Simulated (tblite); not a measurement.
# C2H7F3NSi2: the cost of one run

Computed with tblite 0.8.0 and PySCF 2.14.0, with density-fitted response routines of our own, on a single molecule in the gas phase. Atoms are numbered from 0 throughout.

## 1. The starting structure

15 atoms, charge 0, multiplicity 2; geometry from: force field or distance geometry start.

Bonds of the start (Å): C0–Si1 1.90, Si1–N2 1.78, N2–Si3 1.76, Si1–C4 1.85, C4–F5 1.35, C4–F6 1.36, C4–F7 1.37, C0–H8 1.10, C0–H9 1.08, C0–H10 1.09, Si1–H11 1.48, Si3–H12 1.50, Si3–H13 1.48, Si3–H14 1.47.

## 2. Relaxing the molecule with GFN2-xTB

What the job is given:

```
{"job": {"kind": "relax", "xc": "GFN2-xTB", "basis": "xTB"}, "charge": 0, "multiplicity": 2}
C      2.128300    -0.861500     0.013300
Si     0.402800    -0.147400    -0.332500
N     -0.750000    -1.282600     0.409000
Si    -2.398600    -0.710500     0.153400
C      0.387200     1.623600     0.188800
F      0.435300     1.791700     1.526200
F     -0.699100     2.304800    -0.272200
F      1.480600     2.282200    -0.319400
H      2.344100    -0.848500     1.087100
H      2.879600    -0.269300    -0.495600
H      2.186800    -1.893100    -0.342100
H      0.231100    -0.274700    -1.800700
H     -3.335300    -1.706600     0.766000
H     -2.588500     0.578600     0.852100
H     -2.708600    -0.578800    -1.282600
```

Launch:

```sh
> OMP_NUM_THREADS=1 python probes_run.py task.json out
```

This one command runs all jobs of the session in turn.

**Question.** How long does this first job take on 1 thread of Intel Xeon at 2.60GHz, shared host?

About 1.2 s.
